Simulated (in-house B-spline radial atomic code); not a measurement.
# Cf⁴⁵⁺: excited configurations in jj coupling

How much energy does it take to promote electrons of Cf⁴⁵⁺ to other shells? Each configuration is solved by itself and compared with the reference.

Program: in-house B-spline radial atomic code version 1. Level of theory: Dirac-Hartree-Fock, average of configuration, Fermi nucleus, basis-set limit. These are calculated values, not measurements, unless marked.

### 1 Starting point

| Quantity | Value |
| --- | --- |
| element | californium (Z = 98) |
| charge | +45 |
| electrons | 53 |
| configuration | 1s2 2s2 2p6 3s2 3p6 3d10 4s2 4p6 4d10 4f-6 4f+1 |
| Hamiltonian | Dirac-Coulomb |
| nucleus | Fermi, rms radius 5.843 fm |

In configurations, a minus sign after the shell means j = l − 1/2 and a plus sign j = l + 1/2; the count of electrons follows.

Settings, as recorded:

```ini
Z = 98
electrons = 53.0
configuration = 1s2 2s2 2p6 3s2 3p6 3d10 4s2 4p6 4d10 4f-6 4f+1
hamiltonian = dirac
method = hf
spin_polarised = False
nucleus = fermi
rms_radius = 5.843482606682491
mass_number = 251
atomic_mass = 251.079587171
speed_of_light = 137.035999084
```

This reference run was done before. Its total energy is -31822.024900 hartree, and its levels are (the highest eight at most):

```
orbital  occupation  energy (eV)  <r> (bohr)
  3d5/2           6     -6165.77      0.1290
  4s1/2           2     -3582.58      0.2796
  4p1/2           2     -3400.01      0.2757
  4p3/2           4     -3016.37      0.3073
  4d3/2           4     -2733.84      0.2971
  4d5/2           6     -2643.65      0.3068
  4f5/2           6     -2297.24      0.2808
  4f7/2           1     -2268.90      0.2852
```

### 2 Configuration 1s2 2s2 2p6 3s2 3p6 3d10 4s2 4p6 4d10 4f-2 4f+4 8p-1

Settings: those of step 1 with these lines changed.

```diff
@@ -2,3 +2,3 @@
 electrons = 53.0
-configuration = 1s2 2s2 2p6 3s2 3p6 3d10 4s2 4p6 4d10 4f-6 4f+1
+configuration = 1s2 2s2 2p6 3s2 3p6 3d10 4s2 4p6 4d10 4f-2 4f+4 8p-1
 hamiltonian = dirac
```

From the run's result record (rounded, not every field):

```text
status: converged
iterations: 8
energy [hartree]: {"total": -31756.5787129, "kinetic": 40584.9917228, "nuclear": -79483.4403442, "coulomb": 7578.81411444, "exact_exchange": -436.944205928}
breit [hartree]: {"gaunt": 52.12635, "retardation": -5.409607, "frequency_dependence": -1.364626}
qed [hartree]: {"self_energy": 44.77347, "uehling": -12.3657, "wichmann_kroll": 0.7044114}
recoil [hartree]: 0.03910552
total_with_corrections [hartree]: -31678.0752969
orbitals [hartree, bohr; first row names the columns]:
  - ["name", "occ", "eps", "<r>"]
  - ["1s1/2", 2.0, -5070.269, 0.0124]
  - ["2s1/2", 2.0, -1036.6396, 0.051137]
  - ["2p1/2", 2.0, -1003.5002, 0.041056]
  - ["2p3/2", 4.0, -809.69833, 0.052094]
  - ["3s1/2", 2.0, -322.9524, 0.13292]
  - ["3p1/2", 2.0, -307.90402, 0.12441]
  - ["3p3/2", 4.0, -261.64634, 0.14366]
  - ["3d3/2", 4.0, -238.48273, 0.12344]
  - ["3d5/2", 6.0, -229.60564, 0.12906]
  - ["4s1/2", 2.0, -133.81787, 0.2786]
  - ["4p1/2", 2.0, -126.81863, 0.2747]
  - ["4p3/2", 4.0, -112.99489, 0.3057]
  - ["4d3/2", 4.0, -101.98245, 0.29589]
  - ["4d5/2", 6.0, -99.493046, 0.30452]
  - ["4f5/2", 2.0, -86.425661, 0.27859]
  - ["4f7/2", 4.0, -85.713609, 0.28244]
  - ["8p1/2", 1.0, -21.388401, 1.5965]
sum_r [bohr^k]: {"-1": 811.3016, "1": 11.39857, "2": 5.576135}
energy_minus_base [hartree]: 65.4461866
energy_minus_base_with_corrections [hartree]: 65.3553881
```

Run time: 1.2 s. Hardware: 1 thread, shared host.

energy_minus_base is the energy less that of the reference run.

### 3 1s2 2s2 2p6 3s2 3p6 3d10 4s2 4p6 4d-3 4d+6 4f+7 6p+1

Settings: those of step 2 with these lines changed.

```diff
@@ -2,3 +2,3 @@
 electrons = 53.0
-configuration = 1s2 2s2 2p6 3s2 3p6 3d10 4s2 4p6 4d10 4f-2 4f+4 8p-1
+configuration = 1s2 2s2 2p6 3s2 3p6 3d10 4s2 4p6 4d-3 4d+6 4f+7 6p+1
 hamiltonian = dirac
```

Result record:

```text
status: converged
iterations: 8
energy [hartree]: {"total": -31757.4412748, "kinetic": 40574.3505526, "nuclear": -79500.5696082, "coulomb": 7609.25273556, "exact_exchange": -440.474954776}
breit [hartree]: {"gaunt": 52.02221, "retardation": -5.403687, "frequency_dependence": -1.370356}
qed [hartree]: {"self_energy": 44.7847, "uehling": -12.36553, "wichmann_kroll": 0.7043971}
recoil [hartree]: 0.039108
total_with_corrections [hartree]: -31679.0304409
orbitals [hartree, bohr; first row names the columns]:
  - ["name", "occ", "eps", "<r>"]
  - ["1s1/2", 2.0, -5070.0987, 0.0124]
  - ["2s1/2", 2.0, -1036.3517, 0.051131]
  - ["2p1/2", 2.0, -1003.1941, 0.041048]
  - ["2p3/2", 4.0, -809.43441, 0.052085]
  - ["3s1/2", 2.0, -322.35475, 0.13289]
  - ["3p1/2", 2.0, -307.16929, 0.12433]
  - ["3p3/2", 4.0, -261.14433, 0.14366]
  - ["3d3/2", 4.0, -237.59168, 0.12341]
  - ["3d5/2", 6.0, -229.25139, 0.12913]
  - ["4s1/2", 2.0, -133.16734, 0.27869]
  - ["4p1/2", 2.0, -125.78136, 0.27493]
  - ["4p3/2", 4.0, -112.49918, 0.30575]
  - ["4d3/2", 3.0, -101.06142, 0.29629]
  - ["4d5/2", 6.0, -99.197252, 0.30439]
  - ["4f7/2", 7.0, -85.208306, 0.28268]
  - ["6p3/2", 1.0, -39.416487, 0.86154]
sum_r [bohr^k]: {"-1": 811.4764, "1": 10.66079, "2": 3.55924}
energy_minus_base [hartree]: 64.5836247
energy_minus_base_with_corrections [hartree]: 64.4002442
```

Wall time 1.4 s (1 thread, shared host).

### 4 Configuration 1s2 2s2 2p6 3s2 3p6 3d10 4s2 4p6 4d-4 4d+5 4f+7 7s1

Settings: those of step 3 with these lines changed.

```diff
@@ -2,3 +2,3 @@
 electrons = 53.0
-configuration = 1s2 2s2 2p6 3s2 3p6 3d10 4s2 4p6 4d-3 4d+6 4f+7 6p+1
+configuration = 1s2 2s2 2p6 3s2 3p6 3d10 4s2 4p6 4d-4 4d+5 4f+7 7s1
 hamiltonian = dirac
```

Result record:

```text
status: converged
iterations: 8
energy [hartree]: {"total": -31749.9495294, "kinetic": 40576.149902, "nuclear": -79482.0253728, "coulomb": 7595.67769514, "exact_exchange": -439.751753765}
breit [hartree]: {"gaunt": 52.03676, "retardation": -5.398931, "frequency_dependence": -1.364268}
qed [hartree]: {"self_energy": 44.79442, "uehling": -12.37157, "wichmann_kroll": 0.7047123}
recoil [hartree]: 0.03912267
total_with_corrections [hartree]: -31671.5092922
orbitals [hartree, bohr; first row names the columns]:
  - ["name", "occ", "eps", "<r>"]
  - ["1s1/2", 2.0, -5070.3472, 0.0124]
  - ["2s1/2", 2.0, -1036.6143, 0.05113]
  - ["2p1/2", 2.0, -1003.5177, 0.041051]
  - ["2p3/2", 4.0, -809.6431, 0.052085]
  - ["3s1/2", 2.0, -322.62229, 0.13289]
  - ["3p1/2", 2.0, -307.45885, 0.12433]
  - ["3p3/2", 4.0, -261.3883, 0.14366]
  - ["3d3/2", 4.0, -237.95031, 0.12325]
  - ["3d5/2", 6.0, -229.45543, 0.12929]
  - ["4s1/2", 2.0, -133.43268, 0.27867]
  - ["4p1/2", 2.0, -126.28955, 0.27491]
  - ["4p3/2", 4.0, -112.63888, 0.30583]
  - ["4d3/2", 4.0, -101.3546, 0.2964]
  - ["4d5/2", 5.0, -99.437403, 0.30424]
  - ["4f7/2", 7.0, -85.368217, 0.28258]
  - ["7s1/2", 1.0, -30.060711, 1.1525]
sum_r [bohr^k]: {"-1": 811.2873, "1": 10.9431, "2": 4.203738}
energy_minus_base [hartree]: 72.0753702
energy_minus_base_with_corrections [hartree]: 71.9213929
```

It took 1.1 s on 1 thread, shared host.

### 5 1s2 2s2 2p6 3s2 3p6 3d10 4s2 4p6 4d-4 4d+5 4f-1 4f+6 6d-1

Settings: those of step 4 with these lines changed.

```diff
@@ -2,3 +2,3 @@
 electrons = 53.0
-configuration = 1s2 2s2 2p6 3s2 3p6 3d10 4s2 4p6 4d-4 4d+5 4f+7 7s1
+configuration = 1s2 2s2 2p6 3s2 3p6 3d10 4s2 4p6 4d-4 4d+5 4f-1 4f+6 6d-1
 hamiltonian = dirac
```

Result record:

```text
status: converged
iterations: 8
energy [hartree]: {"total": -31757.3423804, "kinetic": 40580.6669849, "nuclear": -79511.6797428, "coulomb": 7610.61095549, "exact_exchange": -436.940578021}
breit [hartree]: {"gaunt": 52.04801, "retardation": -5.40014, "frequency_dependence": -1.363986}
qed [hartree]: {"self_energy": 44.76949, "uehling": -12.36523, "wichmann_kroll": 0.7043749}
recoil [hartree]: 0.03910794
total_with_corrections [hartree]: -31678.9107545
orbitals [hartree, bohr; first row names the columns]:
  - ["name", "occ", "eps", "<r>"]
  - ["1s1/2", 2.0, -5069.9657, 0.0124]
  - ["2s1/2", 2.0, -1036.2048, 0.051131]
  - ["2p1/2", 2.0, -1003.1254, 0.041052]
  - ["2p3/2", 4.0, -809.23387, 0.052085]
  - ["3s1/2", 2.0, -322.25312, 0.1329]
  - ["3p1/2", 2.0, -307.1511, 0.12437]
  - ["3p3/2", 4.0, -260.99436, 0.14366]
  - ["3d3/2", 4.0, -237.70219, 0.12332]
  - ["3d5/2", 6.0, -229.00988, 0.12927]
  - ["4s1/2", 2.0, -133.12413, 0.27877]
  - ["4p1/2", 2.0, -126.0766, 0.27494]
  - ["4p3/2", 4.0, -112.31084, 0.30597]
  - ["4d3/2", 4.0, -101.22122, 0.29632]
  - ["4d5/2", 5.0, -99.049515, 0.3045]
  - ["4f5/2", 1.0, -85.695941, 0.27918]
  - ["4f7/2", 6.0, -85.027794, 0.28281]
  - ["6d3/2", 1.0, -36.85082, 0.8794]
sum_r [bohr^k]: {"-1": 811.5897, "1": 10.67003, "2": 3.593915}
energy_minus_base [hartree]: 64.6825191
energy_minus_base_with_corrections [hartree]: 64.5199306
```

Wall time 1.2 s (1 thread, shared host).

Radial density 4πr²n(r) and radial functions P(r) = rR(r):

```csv
r (bohr),4πr²n,4d5/2,4f7/2,6d3/2
0.00129,43.89,0.0001,0.0000,0.0002
0.00194,68.67,0.0003,0.0000,0.0005
0.00292,100.6,0.0010,0.0000,0.0012
0.00440,134.0,0.0032,0.0000,0.0031
0.00662,155.6,0.0099,0.0001,0.0079
0.00998,153.1,0.0293,0.0006,0.0203
0.0150,137.6,0.0819,0.0025,0.0510
0.0226,150.2,0.2127,0.0104,0.1211
0.0341,188.7,0.4902,0.0409,0.2584
0.0513,174.1,0.9303,0.1419,0.4517
0.0773,159.6,1.2921,0.4210,0.5480
0.116,181.5,0.9109,0.9900,0.2209
0.175,108.9,-0.6229,1.7337,-0.5243
0.264,110.7,-2.0016,1.9919,-0.5249
0.397,49.42,-1.5402,1.2841,0.7225
0.598,2.863,-0.3892,0.3560,0.3088
0.901,1.846,-0.0221,0.0270,-1.3549
1.36,0.2758,-0.0001,0.0003,-0.5252
2.04,0.0003788,0.0000,0.0000,-0.0195
3.08,8.780e-10,0.0000,0.0000,0.0000
```

Clear maxima of the radial density (full grid of the record): 0.0081, 0.042, 0.12, 0.26, 0.90 bohr.

### 6 Configuration 1s2 2s2 2p6 3s2 3p6 3d10 4s2 4p6 4d-3 4d+6 4f+7 5p+1

Settings: those of step 5 with these lines changed.

```diff
@@ -2,3 +2,3 @@
 electrons = 53.0
-configuration = 1s2 2s2 2p6 3s2 3p6 3d10 4s2 4p6 4d-4 4d+5 4f-1 4f+6 6d-1
+configuration = 1s2 2s2 2p6 3s2 3p6 3d10 4s2 4p6 4d-3 4d+6 4f+7 5p+1
 hamiltonian = dirac
```

Result record:

```text
status: converged
iterations: 8
energy [hartree]: {"total": -31779.1033859, "kinetic": 40597.2503755, "nuclear": -79577.4978488, "coulomb": 7642.1069958, "exact_exchange": -440.962908399}
breit [hartree]: {"gaunt": 52.05858, "retardation": -5.410361, "frequency_dependence": -1.373774}
qed [hartree]: {"self_energy": 44.78917, "uehling": -12.36526, "wichmann_kroll": 0.7043873}
recoil [hartree]: 0.03912446
total_with_corrections [hartree]: -31700.6615216
orbitals [hartree, bohr; first row names the columns]:
  - ["name", "occ", "eps", "<r>"]
  - ["1s1/2", 2.0, -5069.3241, 0.0124]
  - ["2s1/2", 2.0, -1035.6339, 0.051132]
  - ["2p1/2", 2.0, -1002.4594, 0.04105]
  - ["2p3/2", 4.0, -808.72253, 0.052086]
  - ["3s1/2", 2.0, -321.70645, 0.1329]
  - ["3p1/2", 2.0, -306.51107, 0.12434]
  - ["3p3/2", 4.0, -260.50681, 0.14368]
  - ["3d3/2", 4.0, -236.93339, 0.12343]
  - ["3d5/2", 6.0, -228.59785, 0.12915]
  - ["4s1/2", 2.0, -132.60938, 0.27878]
  - ["4p1/2", 2.0, -125.21078, 0.27506]
  - ["4p3/2", 4.0, -111.9642, 0.30595]
  - ["4d3/2", 3.0, -100.50049, 0.29654]
  - ["4d5/2", 6.0, -98.646907, 0.30468]
  - ["4f7/2", 7.0, -84.640873, 0.28303]
  - ["5p3/2", 1.0, -61.085404, 0.5532]
sum_r [bohr^k]: {"-1": 812.2614, "1": 10.35893, "2": 3.077267}
energy_minus_base [hartree]: 42.9215137
energy_minus_base_with_corrections [hartree]: 42.7691634
```

It took 0.94 s on 1 thread, shared host.

### 7 The excitation energies

| net move | configuration | energy above the reference (eV) | with Breit, QED, recoil (eV) | largest <r> (bohr) |
| --- | --- | --- | --- | --- |
| 4d3/2, 6×4f5/2 → 6×4f7/2, 5p3/2 | 1s2 2s2 2p6 3s2 3p6 3d10 4s2 4p6 4d-3 4d+6 4f+7 5p+1 | 1167.95 | 1163.81 | 0.553 |
| 4d3/2, 6×4f5/2 → 6×4f7/2, 6p3/2 | 1s2 2s2 2p6 3s2 3p6 3d10 4s2 4p6 4d-3 4d+6 4f+7 6p+1 | 1757.41 | 1752.42 | 0.862 |
| 4d5/2, 5×4f5/2 → 5×4f7/2, 6d3/2 | 1s2 2s2 2p6 3s2 3p6 3d10 4s2 4p6 4d-4 4d+5 4f-1 4f+6 6d-1 | 1760.10 | 1755.68 | 0.879 |
| 4×4f5/2 → 3×4f7/2, 8p1/2 | 1s2 2s2 2p6 3s2 3p6 3d10 4s2 4p6 4d10 4f-2 4f+4 8p-1 | 1780.88 | 1778.41 | 1.60 |
| 4d5/2, 6×4f5/2 → 6×4f7/2, 7s | 1s2 2s2 2p6 3s2 3p6 3d10 4s2 4p6 4d-4 4d+5 4f+7 7s1 | 1961.27 | 1957.08 | 1.15 |

What this shows: At the bottom stands 4d3/2, 6×4f5/2 → 6×4f7/2, 5p3/2 (1167.95 eV), at the top 4d5/2, 6×4f5/2 → 6×4f7/2, 7s (1961.27 eV). These are averages over configurations, without correlation, not spectroscopic levels.
